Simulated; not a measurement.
# MnF2: the cost of one run

Method: reference: DFT PBE+U, plane waves, PAW, scalar-relativistic, collinear spin.

1 further run of the same task is left out (it didn't finish).

## (1) The starting structure

Symmetry: P4_2/mnm, No. 136, tetragonal system. Conventional cell: a = 4.952 Å, b = 4.952 Å, c = 3.255 Å, α = 90.00°, β = 90.00°, γ = 90.00°. Mn (site symmetry mmm) has 6 F at 2.13 Å as nearest neighbours. F (site symmetry m2m) is surrounded by 3 Mn at 2.13 Å.

Coordinates:

```
CELL_PARAMETERS angstrom
4.95159 0.00000 0.00000
0.00000 4.95159 0.00000
0.00000 0.00000 3.25493
ATOMIC_POSITIONS crystal
Mn 0.00000 0.00000 0.00000
Mn 0.50000 0.50000 0.50000
F 0.30400 0.30400 0.00000
F 0.69600 0.69600 0.00000
F 0.80400 0.19600 0.50000
F 0.19600 0.80400 0.50000
```

## (2) The reference run

input.yaml reads:

```yaml
crystal:
  lattice:
    - [4.95158761, 0.0, 0.0]
    - [0.0, 4.95158761, 0.0]
    - [0.0, 0.0, 3.25493441]
  atoms:
    - { symbol: Mn, position: [0.0, 0.0, 0.0], spin: 4.3 }
    - { symbol: Mn, position: [0.5, 0.5, 0.5], spin: -4.3 }
    - { symbol: F, position: [0.304, 0.304, 0.0] }
    - { symbol: F, position: [0.696, 0.696, 0.0] }
    - { symbol: F, position: [0.804, 0.196, 0.5] }
    - { symbol: F, position: [0.196, 0.804, 0.5] }
kpoints:
  mp_grid: { grid: [4, 4, 6], shift: [0, 0, 0] }
magnetization:
  spin_polarized: true
scf:
  occupations: { method: fermi_dirac }
hamiltonian:
  pseudopotentials: { kind: paw }
  xc: pbe
  hubbard:
    projectors: all-electron-ortho-atomic
    sites: [{ species: Mn, l: d, u_eff: 4.37 }]
basis:
  ecutwfc: 420
output:
  forces: true
  stress: true
  eigenvalues: true
relax:
  max_steps: 40
  cell: {}
```

Command:

```
$ dft run input.yaml --threads 1 --pin off --max-ram 2560MiB --backend cpu --events-out ev --progress --plain --runs-dir out
```

What time and memory should one allow on 1 thread of AMD EPYC 9R45 (Zen 5), shared host?

About 43 s, with a peak of 0.57 GiB.
